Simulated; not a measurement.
**Fe2O3 (R-3c): equation of state**

Computed with an electronic-structure code (DFT PBE+U (U_eff = 4 eV on Fe 3d), scalar-relativistic, plane waves, PAW, unless a step's input says otherwise).

### 1 The starting structure

It takes space group R-3c (No. 167, trigonal). The conventional cell has a = 5.105 Å, b = 5.105 Å, c = 13.941 Å, α = 90.00°, β = 90.00°, γ = 120.00°. Around Fe (site symmetry 3) lie 6 O at 1.97 to 2.14 Å. O (site symmetry 2) has 4 Fe at 1.97 to 2.14 Å as nearest neighbours.

As a file:

```
Fe O
1.0
     2.55233    1.47359    4.64692
    -2.55233    1.47359    4.64692
     0.00000   -2.94718    4.64692
Fe O
4 6
Direct
  0.35532 0.35532 0.35532
  0.14468 0.14468 0.14468
  0.64468 0.64468 0.64468
  0.85532 0.85532 0.85532
  0.55571 0.94429 0.25000
  0.25000 0.55571 0.94429
  0.94429 0.25000 0.55571
  0.44429 0.05571 0.75000
  0.75000 0.44429 0.05571
  0.05571 0.75000 0.44429
```

This cell comes from an earlier session at PBE+U (U_eff = 4 eV on Fe 3d): 10.486 Å³/atom at -0.03 GPa, on a 4×4×4 mesh. The large moments point both ways and cancel.

Volume factors to run: 0.980, 1.020, 0.960, 1.040.

### 2 Volume × 0.980

File input.yaml:

```yaml
crystal:
  lattice:
    - [2.5352016111, 1.4636993326, 4.6157343029]
    - [-2.5352016111, 1.4636993326, 4.6157343029]
    - [0.0, -2.9273986653, 4.6157343029]
  atoms:
    - { symbol: Fe, position: [0.3553202307, 0.3553202307, 0.3553202307], spin: 4.19 }
    - { symbol: Fe, position: [0.144679769, 0.144679769, 0.144679769], spin: -4.19 }
    - { symbol: Fe, position: [0.6446797693, 0.6446797693, 0.6446797693], spin: 4.19 }
    - { symbol: Fe, position: [0.855320231, 0.855320231, 0.855320231], spin: -4.19 }
    - { symbol: O, position: [0.5557112281, 0.9442887719, 0.2500000005] }
    - { symbol: O, position: [0.2500000005, 0.5557112281, 0.9442887719] }
    - { symbol: O, position: [0.9442887719, 0.2500000005, 0.5557112281] }
    - { symbol: O, position: [0.4442887719, 0.0557112281, 0.7499999995] }
    - { symbol: O, position: [0.7499999995, 0.4442887719, 0.0557112281] }
    - { symbol: O, position: [0.0557112281, 0.7499999995, 0.4442887719] }
basis:
  ecutwfc: 420
  ecutrho_ratio: 4
kpoints:
  mp_grid: { grid: [4, 4, 4] }
hamiltonian:
  xc: pbe
  hubbard:
    sites:
      - { species: Fe, l: d, u_eff: 4.0, starting_ns: start.occupation_matrices }
    ns_hold: { iters: 6 }
scf:
  occupations: { method: gaussian, width: 0.05 }
  lower_state_search: "off"
output:
  forces: true
  stress: true
  eigenvalues: true
  populations: true
magnetization:
  spin_polarized: true
relax:
  f_tol: 0.01
  max_steps: 40
  cell: { stress_tol: 0.1, fix: [volume] }
```

The open shells start from the occupation matrices of the run at the neighbouring geometry (file start.occupation_matrices).

Command:

```console
$ dft run input.yaml --threads 8 --pin off --max-ram 22528MiB --backend cpu --events-out ev --progress --plain --runs-dir out
```

Q: Estimate wall time and peak memory on 8 threads of Arm Neoverse N1, shared host.

About 17 s, with a peak of 0.76 GiB.
